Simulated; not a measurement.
# ThRhGe (BaPtSb type): from the first guess to the electronic structure, part 3 of 4

Task: find the zero-pressure cell of ThRhGe (BaPtSb type) and describe its electrons. The cell was built by placing the elements on the sites of a structure type; the runs don't test whether it is the stable form.

DFT LDA, scalar-relativistic, plane waves, PAW. Earlier steps stand in the parts before.

### 7 Next volume: 21.013 Å³/atom, shape and atoms relaxed (LDA, 6×6×4 mesh)

input.yaml

```yaml
crystal:
  lattice:
    - [4.2764924368, 0.0, 0.0]
    - [-2.1382462184, 3.7035510894, 0.0]
    - [0.0, 0.0, 3.9802429543]
  atoms:
    - { symbol: Th, position: [0.0, 0.0, 0.0] }
    - { symbol: Rh, position: [0.6666666667, 0.3333333333, 0.5] }
    - { symbol: Ge, position: [0.3333333333, 0.6666666667, 0.5] }
basis:
  ecutwfc: 420
  ecutrho_ratio: 4
kpoints:
  mp_grid: { grid: [6, 6, 4] }
hamiltonian:
  xc: lda
scf:
  occupations: { method: gaussian, width: 0.05 }
output:
  forces: true
  stress: true
  eigenvalues: true
relax:
  f_tol: 0.04
  max_steps: 40
  cell: { stress_tol: 0.4, fix: [volume] }
```

Launch:

```console
$ dft run input.yaml --threads 4 --pin off --max-ram 4096MiB --backend cpu --events-out ev --progress --plain --runs-dir out
```

The log of the run:

```text
Warning: RAYON_NUM_THREADS=4 ignored (pool sized by the plan → 4); use --threads N
[... 8 set-up lines as earlier in the session ...]
Crystal: 3 atoms, lattice volume = 63.040 Å³
Basis set: ecut = 420 eV, 1231 PW (Γ)
Bands: 26, of which v1, the nominal top of the filled ones, is band 22 counted from 1 (21 counted from 0)
[... 2 set-up lines as earlier in the session ...]
k-points: 21 of 144 (time reversal used)
[... 13 set-up lines as earlier in the session ...]
SCF iter   1: F=—  HF=-23369.378997 eV  |F-HF|=—  |Δ(HF+E_count)|=         —  Δρ=8.68e-3  dr2=4.34e-2  ethr=1.77e-3  ⟨swp⟩=4.4  Hψ=1954  notcnv=0
preconditioner: auto → Resta (q_TF=auto, 2.560 Å⁻¹)  ε∞=4.9  [insulator: Δε(μ)=0.072 eV  Ē_g=13.657 eV  σ=0.050 eV  W_gap=0.65  n_scr=20 (ndim 8)  ℏωp=26.9 eV  f_vac=0.000  D(μ)=1.57/eV (n_scr^D=8)  ε∞_Penn≈4.9]
SCF iter   2: F=—  HF=-23369.373242 eV  |F-HF|=—  |Δ(HF+E_count)|=   5.76e-3  Δρ=4.17e-3  dr2=8.20e-3  ethr=1.01e-4  ⟨swp⟩=2.2  Hψ=812  notcnv=0  defer=8
SCF iter   3: F=—  HF=-23369.371282 eV  |F-HF|=—  |Δ(HF+E_count)|=   1.96e-3  Δρ=8.50e-4  dr2=3.00e-4  ethr=1.91e-5  ⟨swp⟩=2.0  Hψ=803  notcnv=0  defer=8
SCF iter   4: F=—  HF=-23369.371204 eV  |F-HF|=—  |Δ(HF+E_count)|=   7.77e-5  Δρ=2.47e-4  dr2=2.42e-5  ethr=6.98e-7  ⟨swp⟩=2.0  Hψ=870  notcnv=0  defer=8
SCF iter   5: F=—  HF=-23369.371195 eV  |F-HF|=—  |Δ(HF+E_count)|=   9.11e-6  Δρ=1.03e-4  dr2=4.91e-6  ethr=5.62e-8  ⟨swp⟩=2.0  Hψ=866  notcnv=0  defer=8
SCF iter   6: F=—  HF=-23369.371195 eV  |F-HF|=—  |Δ(HF+E_count)|=   1.21e-7  Δρ=1.78e-5  dr2=1.59e-7  ethr=1.14e-8  ⟨swp⟩=2.6  Hψ=850  notcnv=0  defer=8
SCF iter   7: F=-23369.371195 eV  HF=-23369.371195 eV  |F-HF|=1.88e-9  |Δ(HF+E_count)|=   5.97e-9  Δρ=2.77e-6  dr2=5.10e-9  ethr=2.33e-10  ⟨swp⟩=6.4  Hψ=2172  notcnv=0
SCF 1 converged in 7 iterations: F = -23369.371195 eV  dr2 = 5.10e-9
relax step   1: F+E_penalty+E_count = -23369.37119535 eV  Δ(F+E_penalty+E_count) = +0.000e0 eV  max|allowed force component| = 1.079e-16 eV/Å  Δτ_max = 0.0000 Å  P = -4.227 GPa  Ω = 63.040 Å³  fix = [volume]  reactions: volume -4.227 GPa  (7 SCF iters, dr2 threshold 1.00e-7 eV, accepted)
[... 12 lines left out ...]
relax step   2: F+E_penalty+E_count = -23369.37889835 eV  Δ(F+E_penalty+E_count) = -7.703e-3 eV  max|allowed force component| = 4.626e-17 eV/Å  Δτ_max = 0.0000 Å  P = -4.670 GPa  Ω = 63.040 Å³  energy of the carried Pulay correction = -1.423e-6 eV  fix = [volume]  reactions: volume -4.670 GPa  (6 SCF iters, dr2 threshold 3.00e-7 eV, accepted)
[... 11 lines left out ...]
relax step   3: F+E_penalty+E_count = -23369.36796276 eV  Δ(F+E_penalty+E_count) = +1.094e-2 eV  max|allowed force component| = 1.187e-16 eV/Å  Δτ_max = 0.0000 Å  P = -6.579 GPa  Ω = 63.040 Å³  energy of the carried Pulay correction = -7.054e-6 eV  fix = [volume]  (7 SCF iters, dr2 threshold 3.00e-7 eV, rejected (line search))
[... 12 lines left out ...]
relax step   4: F+E_penalty+E_count = -23369.38925608 eV  Δ(F+E_penalty+E_count) = -1.036e-2 eV  max|allowed force component| = 1.234e-16 eV/Å  Δτ_max = 0.0000 Å  P = -5.178 GPa  Ω = 63.040 Å³  energy of the carried Pulay correction = -3.022e-6 eV  fix = [volume]  reactions: volume -5.178 GPa  (9 SCF iters, accepted)
[... 10 lines left out ...]
relax step   5: F+E_penalty+E_count = -23369.39099193 eV  Δ(F+E_penalty+E_count) = -1.736e-3 eV  max|allowed force component| = 1.727e-16 eV/Å  Δτ_max = 0.0000 Å  P = -5.670 GPa  Ω = 63.040 Å³  energy of the carried Pulay correction = -4.411e-6 eV  fix = [volume]  reactions: volume -5.670 GPa  (6 SCF iters, dr2 threshold 3.00e-7 eV, accepted)
[... 12 lines left out ...]
relax step   6: F+E_penalty+E_count = -23369.39107807 eV  Δ(F+E_penalty+E_count) = -8.614e-5 eV  max|allowed force component| = 1.665e-16 eV/Å  Δτ_max = 0.0000 Å  P = -5.667 GPa  Ω = 63.040 Å³  fix = [volume]  reactions: volume -5.667 GPa  stress off target by 3.37e-1 GPa on what of the cell is left free  SCF on the basis re-selected at this cell (its energy is not comparable with the rows above)  (6 SCF iters)
basis re-selected at this cell: Δ(F+E_penalty+E_count) = -8.614e-5 eV, ΔP = +0.003 GPa vs the last step (what re-selecting the basis moved, of the pressure what is left beyond the Pulay correction that the steps carried, after the strain that the cell walked since its last selection, with what the two solves' SCF thresholds leave and, on support functions, any second-order correction that the steps lacked; it is no measure of the basis error at this ecutwfc). This SCF's stress stands 3.37e-1 GPa from its target on what of the cell is left free (relax.cell.stress_tol is 4.00e-1 GPa) and its largest allowed force component is 1.67e-16 eV/Å (relax.f_tol is 4.00e-2 eV/Å): within both
SCF converged after 6 iterations
Free energy (F): -23369.391078 eV
Harris-Foulkes:  -23369.391078 eV  (|F-HF|=7.28e-12)
Internal energy: -23369.385035 eV  (E = F + TS)
E sigma→0 (E₀):  -23369.388056 eV
Entropy (-TS):   -0.006044 eV (-2.015 meV/atom)
Fermi energy:    15.696645 eV
--- Per-component energies (eV) ---
  E_band       = -230.253094
  E_kinetic    = 914.757693
  E_local      = -4845.208977  (includes V_loc(G=0)·N_el)
  E_nonlocal   = 945.880034
  E_hartree    = 1960.386804
  E_xc         = -683.615252
  E_vxc        = -524.143181  (∫ρ·V_xc dr)
  E_paw        = -17096.728994  (= ΣΔE_a)
  E_vpaw       = -642.313368  (= ΣTr[D̂ρ^β])
  E_aug_tail   = 0.001076  (compensation charges beyond the density's cutoff)
  E_ewald      = -4567.629107
  E_core_change = 2.771687  (= ΣΔE_core)
  E_smearing   = -0.006044  (= −TS)
  E_closure    = 0.000000  (closes the sum)
  Σ components = -23369.391078   (vs F -23369.391078, Δ=0.00e0)
--- Forces (eV/Å), atoms counted from 1 ---
  atom   1  Th     0.00000000    -0.00000000     0.00000000
  atom   2  Rh    -0.00000000    -0.00000000     0.00000000
  atom   3  Ge     0.00000000     0.00000000    -0.00000000
  max |Σ_I F_I| component: 7.52e-17 eV/Å
--- Stress (GPa, compression-positive) ---
       -5.835862      -0.000000       0.000000
       -0.000000      -5.835862       0.000000
        0.000000       0.000000      -5.329979
  P = ⅓ Tr σ = -5.6672 GPa (-56.672 kbar)
--- Band table (eV; the first three rows and the last of 21) ---
  k-point 0: bands = ["-62.1124", "-30.1476", "-30.1476", "-30.0298", "-23.7232", "-8.3038", "-8.2854", "-8.2854", "-8.2459", "-8.2459", "-1.4922", "-1.4922", "-1.3082", "5.7723", "11.8921", "11.8921", "12.1631", "13.5165", "13.5165", "15.2607", "15.6009", "15.6009", "16.2169", "17.9282", "18.1153", "18.1153"]
[... 3 lines left out ...]
--- Relaxed structure (5 steps of the walk, 4 accepted, 1 SCFs on fresh bases) ---
  F+E_penalty+E_count = -23369.39107807 eV   max|allowed force component| = 1.665e-16 eV/Å   (the final SCF, on the basis selected at the relaxed cell)
  cell:  # Å, volume = 63.0399 Å³
    - [4.359052167708202, 5.173641430207776e-35, 0.0]
    - [-2.179526083854101, 3.775049913656928, 0.0]
    - [0.0, 0.0, 3.8309004431618616]
  atoms:
    - { symbol: Th, position: [7.62477371589051e-35, 9.244844674901517e-35, 0.0] }
    - { symbol: Rh, position: [0.6666666666666666, 0.3333333333333332, 0.5] }
    - { symbol: Ge, position: [0.3333333333333332, 0.6666666666666664, 0.5] }
```

It took 14 s on 4 threads of Arm Neoverse N1, shared host; peak memory 0.44 GiB.

How the relaxation went:

| step | energy from step 1 (meV/atom) | largest force component (eV/Å) | pressure (GPa) | volume (Å³/atom) |
| --- | --- | --- | --- | --- |
| 1 | 0.0 | 0.000 | -4.23 | 21.013 |
| 2 | -2.6 | 0.000 | -4.67 | 21.013 |
| 3 | 1.1 | 0.000 | -6.58 | 21.013 |
| 4 | -6.0 | 0.000 | -5.18 | 21.013 |
| 5 | -6.6 | 0.000 | -5.67 | 21.013 |
| 6 | -6.6 | 0.000 | -5.67 | 21.013 |

Step 1 is the start. Step 3 was tried and not accepted. Step 6 repeats the geometry before it on a plane-wave basis chosen anew for the final cell, which leaves the energy as it was.

This gives: volume 21.013 Å³/atom, pressure -5.67 GPa, metallic.

### 8 Volume 19.965 Å³/atom, shape and atoms relaxed (LDA, 6×6×4 mesh)

input.yaml: that of step 7 with these lines changed.

```diff
@@ -2,5 +2,5 @@
   lattice:
-    - [4.2764924368, 0.0, 0.0]
-    - [-2.1382462184, 3.7035510894, 0.0]
-    - [0.0, 0.0, 3.9802429543]
+    - [4.2852934997, 0.0, 0.0]
+    - [-2.1426467499, 3.7111730335, 0.0]
+    - [0.0, 0.0, 3.7660785271]
   atoms:
```

Launch:

```console
$ dft run input.yaml --threads 4 --pin off --max-ram 4096MiB --backend cpu --events-out ev --progress --plain --runs-dir out
```

The log of the run:

```text
Warning: RAYON_NUM_THREADS=4 ignored (pool sized by the plan → 4); use --threads N
[... 8 set-up lines as earlier in the session ...]
Crystal: 3 atoms, lattice volume = 59.894 Å³
Basis set: ecut = 420 eV, 1183 PW (Γ)
Bands: 26, of which v1, the nominal top of the filled ones, is band 22 counted from 1 (21 counted from 0)
[... 1 set-up line as earlier in the session ...]
Space group: P-6m2 (ITA 187), of the structure as read, at distance tolerance 3.9e-5 Å
k-points: 21 of 144 (time reversal used)
[... 13 set-up lines as earlier in the session ...]
SCF iter   1: F=—  HF=-23369.441151 eV  |F-HF|=—  |Δ(HF+E_count)|=         —  Δρ=8.82e-3  dr2=3.25e-2  ethr=1.77e-3  ⟨swp⟩=4.3  Hψ=1930  notcnv=0
preconditioner: auto → Kerker (q_TF=auto, 2.582 Å⁻¹)  [metal: Δε(μ)=0.014 eV  Ē_g=13.805 eV  σ=0.050 eV  W_gap=0.15  n_scr=20 (ndim 8)  ℏωp=27.6 eV  f_vac=0.000  D(μ)=4.35/eV (n_scr^D=46)]
SCF iter   2: F=—  HF=-23369.437461 eV  |F-HF|=—  |Δ(HF+E_count)|=   3.69e-3  Δρ=4.77e-3  dr2=8.28e-3  ethr=7.57e-5  ⟨swp⟩=2.8  Hψ=995  notcnv=0  defer=8
preconditioner: auto → Resta (q_TF=auto, 2.582 Å⁻¹)  ε∞=4.9  [insulator: Δε(μ)=0.096 eV  Ē_g=13.878 eV  σ=0.050 eV  W_gap=0.50  n_scr=20 (ndim 8)  ℏωp=27.6 eV  f_vac=0.000  D(μ)=4.29/eV (n_scr^D=46)  ε∞_Penn≈4.9]
SCF iter   3: F=—  HF=-23369.435839 eV  |F-HF|=—  |Δ(HF+E_count)|=   1.62e-3  Δρ=2.19e-3  dr2=1.46e-3  ethr=1.93e-5  ⟨swp⟩=2.0  Hψ=728  notcnv=0  defer=8
SCF iter   4: F=—  HF=-23369.435489 eV  |F-HF|=—  |Δ(HF+E_count)|=   3.50e-4  Δρ=2.37e-4  dr2=2.89e-5  ethr=3.40e-6  ⟨swp⟩=2.0  Hψ=828  notcnv=0  defer=8
SCF iter   5: F=—  HF=-23369.435485 eV  |F-HF|=—  |Δ(HF+E_count)|=   3.82e-6  Δρ=4.42e-5  dr2=7.15e-7  ethr=6.71e-8  ⟨swp⟩=2.5  Hψ=865  notcnv=0  defer=8
SCF iter   6: F=-23369.435485 eV  HF=-23369.435485 eV  |F-HF|=6.35e-8  |Δ(HF+E_count)|=   5.01e-8  Δρ=8.13e-6  dr2=2.57e-8  ethr=2.33e-10  ⟨swp⟩=7.7  Hψ=2488  notcnv=0
SCF 1 converged in 6 iterations: F = -23369.435485 eV  dr2 = 2.57e-8
relax step   1: F+E_penalty+E_count = -23369.43548511 eV  Δ(F+E_penalty+E_count) = +0.000e0 eV  max|allowed force component| = 2.051e-16 eV/Å  Δτ_max = 0.0000 Å  P = +1.482 GPa  Ω = 59.894 Å³  fix = [volume]  reactions: volume +1.482 GPa  (6 SCF iters, dr2 threshold 1.00e-7 eV, accepted)
[... 12 lines left out ...]
relax step   2: F+E_penalty+E_count = -23369.43873753 eV  Δ(F+E_penalty+E_count) = -3.252e-3 eV  max|allowed force component| = 7.604e-17 eV/Å  Δτ_max = 0.0000 Å  P = +0.957 GPa  Ω = 59.894 Å³  energy of the carried Pulay correction = -7.863e-6 eV  fix = [volume]  reactions: volume +0.957 GPa  (6 SCF iters, dr2 threshold 3.00e-7 eV, accepted)
[... 9 lines left out ...]
relax step   3: F+E_penalty+E_count = -23369.43874678 eV  Δ(F+E_penalty+E_count) = -9.255e-6 eV  max|allowed force component| = 7.604e-17 eV/Å  Δτ_max = 0.0000 Å  P = +0.957 GPa  Ω = 59.894 Å³  fix = [volume]  reactions: volume +0.957 GPa  stress off target by 1.34e-1 GPa on what of the cell is left free  SCF on the basis re-selected at this cell (its energy is not comparable with the rows above)  (5 SCF iters)
basis re-selected at this cell: Δ(F+E_penalty+E_count) = -9.255e-6 eV, ΔP = +0.000 GPa vs the last step (what re-selecting the basis moved, of the pressure what is left beyond the Pulay correction that the steps carried, after the strain that the cell walked since its last selection, with what the two solves' SCF thresholds leave and, on support functions, any second-order correction that the steps lacked; it is no measure of the basis error at this ecutwfc). The dense FFT grid was sized anew with the basis: this SCF ran on 30×30×25 points, the steps before it on 30×30×27, so part of this shift can come from that change (see relax.cell in the input reference). This SCF's stress stands 1.34e-1 GPa from its target on what of the cell is left free (relax.cell.stress_tol is 4.00e-1 GPa) and its largest allowed force component is 7.60e-17 eV/Å (relax.f_tol is 4.00e-2 eV/Å): within both
SCF converged after 5 iterations
Free energy (F): -23369.438747 eV
Harris-Foulkes:  -23369.438747 eV  (|F-HF|=6.18e-10)
Internal energy: -23369.434259 eV  (E = F + TS)
E sigma→0 (E₀):  -23369.436503 eV
Entropy (-TS):   -0.004488 eV (-1.496 meV/atom)
Fermi energy:    16.622329 eV
--- Per-component energies (eV) ---
  E_band       = -190.141617
  E_kinetic    = 918.987054
  E_local      = -4714.463909  (includes V_loc(G=0)·N_el)
  E_nonlocal   = 946.483501
  E_hartree    = 1913.922423
  E_xc         = -685.476219
  E_vxc        = -526.555689  (∫ρ·V_xc dr)
  E_paw        = -17096.923230  (= ΣΔE_a)
  E_vpaw       = -642.436888  (= ΣTr[D̂ρ^β])
  E_aug_tail   = 0.001129  (compensation charges beyond the density's cutoff)
  E_ewald      = -4654.736695
  E_core_change = 2.771687  (= ΣΔE_core)
  E_smearing   = -0.004488  (= −TS)
  E_closure    = 0.000000  (closes the sum)
  Σ components = -23369.438747   (vs F -23369.438747, Δ=0.00e0)
--- Forces (eV/Å), atoms counted from 1 ---
  atom   1  Th    -0.00000000     0.00000000     0.00000000
  atom   2  Rh     0.00000000    -0.00000000     0.00000000
  atom   3  Ge     0.00000000    -0.00000000    -0.00000000
  max |Σ_I F_I| component: 6.16e-17 eV/Å
--- Stress (GPa, compression-positive) ---
        0.890158      -0.000000      -0.000000
       -0.000000       0.890158       0.000000
        0.000000       0.000000       1.090698
  P = ⅓ Tr σ = 0.9570 GPa (9.570 kbar)
--- Band table (eV; the first three rows and the last of 21) ---
  k-point 0: bands = ["-61.2164", "-29.2659", "-29.2659", "-29.1361", "-22.5649", "-7.3448", "-7.3255", "-7.3255", "-7.2897", "-7.2897", "-0.3960", "-0.3960", "-0.1272", "6.5263", "12.6722", "12.6722", "12.9021", "14.3637", "14.3637", "16.1476", "16.4933", "16.4933", "17.3520", "19.0181", "19.2247", "19.2247"]
[... 3 lines left out ...]
--- Relaxed structure (2 steps of the walk, 2 accepted, 1 SCFs on fresh bases) ---
  F+E_penalty+E_count = -23369.43874678 eV   max|allowed force component| = 7.604e-17 eV/Å   (the final SCF, on the basis selected at the relaxed cell)
  cell:  # Å, volume = 59.8937 Å³
    - [4.309106153756352, 2.9027855354552133e-11, -4.381921627303455e-19]
    - [-2.1545530769033148, 3.73179539674234, 2.190960813677295e-19]
    - [-3.8509989920138344e-19, 3.398684957300074e-34, 3.7245699035268975]
  atoms:
    - { symbol: Th, position: [-5.393133360387683e-34, 4.195061122322379e-45, 1.8253734994941275e-34] }
    - { symbol: Rh, position: [0.6666666666666665, 0.33333333333333326, 0.5] }
    - { symbol: Ge, position: [0.3333333333333332, 0.6666666666666665, 0.5] }
```

Run time: 6.4 s. Hardware: 4 threads of Arm Neoverse N1, shared host; peak memory 0.43 GiB.

Step by step:

| step | energy from step 1 (meV/atom) | largest force component (eV/Å) | pressure (GPa) | volume (Å³/atom) |
| --- | --- | --- | --- | --- |
| 1 | 0.0 | 0.000 | 1.48 | 19.965 |
| 2 | -1.1 | 0.000 | 0.96 | 19.965 |
| 3 | -1.1 | 0.000 | 0.96 | 19.965 |

Step 1 is the start. Step 3 repeats the geometry before it on a plane-wave basis chosen anew for the final cell, which leaves the energy as it was.

Result: volume 19.965 Å³/atom, pressure 0.96 GPa, no gap.

### 9 Stepping to 20.099 Å³/atom, shape and atoms relaxed (LDA, 6×6×4 mesh)

input.yaml: that of step 8 with these lines changed.

```diff
@@ -2,5 +2,5 @@
   lattice:
-    - [4.2852934997, 0.0, 0.0]
-    - [-2.1426467499, 3.7111730335, 0.0]
-    - [0.0, 0.0, 3.7660785271]
+    - [4.3187498059, 0.0, 0.0]
+    - [-2.159374903, 3.7401470445, 0.0]
+    - [0.0, 0.0, 3.7329053809]
   atoms:
@@ -23,4 +23,4 @@
 relax:
-  f_tol: 0.04
+  f_tol: 0.01
   max_steps: 40
-  cell: { stress_tol: 0.4, fix: [volume] }
+  cell: { stress_tol: 0.1, fix: [volume] }
```

Launch:

```console
$ dft run input.yaml --threads 4 --pin off --max-ram 4096MiB --backend cpu --events-out ev --progress --plain --runs-dir out
```

The log of the run, cut to the lines that bear on the results:

```text
Warning: RAYON_NUM_THREADS=4 ignored (pool sized by the plan → 4); use --threads N
[...]
[... 5 set-up lines as earlier in the session ...]
[...]
Crystal: 3 atoms, lattice volume = 60.297 Å³
[...]
  cell:  # Å, volume = 60.2967 Å³
    - [4.311295205034643, 2.8817685015126263e-11, 0.0]
    - [-2.1556476025422784, 3.7336911707596325, 0.0]
    - [0.0, 0.0, 3.7458255713662356]
  atoms:
    - { symbol: Th, position: [2.2913485579481412e-35, 1.2015133318149865e-34, 0.0] }
    - { symbol: Rh, position: [0.6666666666666667, 0.3333333333333333, 0.49999999999999994] }
    - { symbol: Ge, position: [0.3333333333333333, 0.6666666666666666, 0.49999999999999994] }
```

It took 6.5 s on 4 threads of Arm Neoverse N1, shared host; peak memory 0.43 GiB.

Relaxation path:

| step | energy from step 1 (meV/atom) | largest force component (eV/Å) | pressure (GPa) | volume (Å³/atom) |
| --- | --- | --- | --- | --- |
| 1 | 0.0 | 0.000 | -0.06 | 20.099 |
| 2 | -0.1 | 0.000 | 0.10 | 20.099 |
| 3 | -0.1 | 0.000 | 0.10 | 20.099 |

Step 1 is the start. Step 3 repeats the geometry before it on a plane-wave basis chosen anew for the final cell, which leaves the energy as it was. The run keeps the 12 symmetry operations that it found, so it can't reach a distortion that breaks them.

Result: volume 20.099 Å³/atom, pressure 0.10 GPa, a metal on this mesh.

### 10 The same volume on a finer mesh, shape and atoms relaxed

input.yaml: that of step 9 with these lines changed.

```diff
@@ -2,5 +2,5 @@
   lattice:
-    - [4.3187498059, 0.0, 0.0]
-    - [-2.159374903, 3.7401470445, 0.0]
-    - [0.0, 0.0, 3.7329053809]
+    - [4.311295205, 0.0, 0.0]
+    - [-2.1556476025, 3.7336911708, 0.0]
+    - [0.0, 0.0, 3.7458255714]
   atoms:
@@ -13,3 +13,3 @@
 kpoints:
-  mp_grid: { grid: [6, 6, 4] }
+  mp_grid: { grid: [8, 8, 8] }
 hamiltonian:
```

Launch:

```console
$ dft run input.yaml --threads 4 --pin off --max-ram 4096MiB --backend cpu --events-out ev --progress --plain --runs-dir out
```

The log of the run, cut to the lines that bear on the results:

```text
Warning: RAYON_NUM_THREADS=4 ignored (pool sized by the plan → 4); use --threads N
[...]
[... 5 set-up lines as earlier in the session ...]
[...]
Crystal: 3 atoms, lattice volume = 60.297 Å³
[...]
  cell:  # Å, volume = 60.2967 Å³
    - [4.353092116655306, -2.8232916823666412e-34, -1.4116458411833206e-34]
    - [-2.176546058327653, 3.769888358037268, -6.633720708431949e-19]
    - [-1.2264943220526509e-34, -6.655280130743142e-19, 3.6742386169755967]
  atoms:
    - { symbol: Th, position: [4.35959595980589e-34, 1.237979161938458e-33, 1.5424609937195399e-34] }
    - { symbol: Rh, position: [0.6666666666666667, 0.3333333333333333, 0.5] }
    - { symbol: Ge, position: [0.3333333333333333, 0.6666666666666666, 0.5] }
```

Run time: 19 s. Hardware: 4 threads of Arm Neoverse N1, shared host; peak memory 0.48 GiB.

How the relaxation went:

| step | energy from step 1 (meV/atom) | largest force component (eV/Å) | pressure (GPa) | volume (Å³/atom) |
| --- | --- | --- | --- | --- |
| 1 | 0.0 | 0.000 | 0.00 | 20.099 |
| 2 | -2.4 | 0.000 | -0.63 | 20.099 |
| 3 | -2.6 | 0.000 | -0.87 | 20.099 |
| 4 | -2.6 | 0.000 | -0.87 | 20.099 |

Step 1 is the start. Step 4 repeats the geometry before it on a plane-wave basis chosen anew for the final cell, which leaves the energy as it was. The run keeps the 12 symmetry operations that it found, so it can't reach a distortion that breaks them.

Read off: volume 20.099 Å³/atom, pressure -0.87 GPa, metallic.

### 11 Next volume: 19.983 Å³/atom, shape and atoms relaxed

input.yaml: that of step 10 with these lines changed.

```diff
@@ -2,5 +2,5 @@
   lattice:
-    - [4.311295205, 0.0, 0.0]
-    - [-2.1556476025, 3.7336911708, 0.0]
-    - [0.0, 0.0, 3.7458255714]
+    - [4.3446839719, 0.0, 0.0]
+    - [-2.1723419859, 3.7626066911, 0.0]
+    - [0.0, 0.0, 3.6671417007]
   atoms:
```

Launch:

```console
$ dft run input.yaml --threads 4 --pin off --max-ram 4096MiB --backend cpu --events-out ev --progress --plain --runs-dir out
```

The log of the run, cut to the lines that bear on the results:

```text
Warning: RAYON_NUM_THREADS=4 ignored (pool sized by the plan → 4); use --threads N
[...]
[... 5 set-up lines as earlier in the session ...]
[...]
Crystal: 3 atoms, lattice volume = 59.948 Å³
[...]
  cell:  # Å, volume = 59.9480 Å³
    - [4.347689728405035, -2.8887488753017086e-11, 5.557922559009705e-20]
    - [-2.1738448641775, 3.76520975258587, -2.7789612794728654e-20]
    - [4.6911788560859644e-20, 6.01527315628543e-35, 3.662072928327631]
  atoms:
    - { symbol: Th, position: [3.6611148554568875e-34, 3.1849101121427265e-34, 1.5591446933474658e-35] }
    - { symbol: Rh, position: [0.6666666666666666, 0.3333333333333333, 0.4999999999999999] }
    - { symbol: Ge, position: [0.3333333333333333, 0.6666666666666666, 0.4999999999999999] }
```

Wall time 14 s (4 threads of Arm Neoverse N1, shared host); peak memory 0.48 GiB.

How the relaxation went:

| step | energy from step 1 (meV/atom) | largest force component (eV/Å) | pressure (GPa) | volume (Å³/atom) |
| --- | --- | --- | --- | --- |
| 1 | 0.0 | 0.000 | -0.01 | 19.983 |
| 2 | 0.0 | 0.000 | -0.07 | 19.983 |
| 3 | 0.0 | 0.000 | -0.07 | 19.983 |

Step 1 is the start. Step 3 repeats the geometry before it on a plane-wave basis chosen anew for the final cell, which leaves the energy as it was. The run keeps the 12 symmetry operations that it found, so it can't reach a distortion that breaks them.

Read off: volume 19.983 Å³/atom, pressure -0.07 GPa, a metal on this mesh.

(Continued in part 4 of 4.)
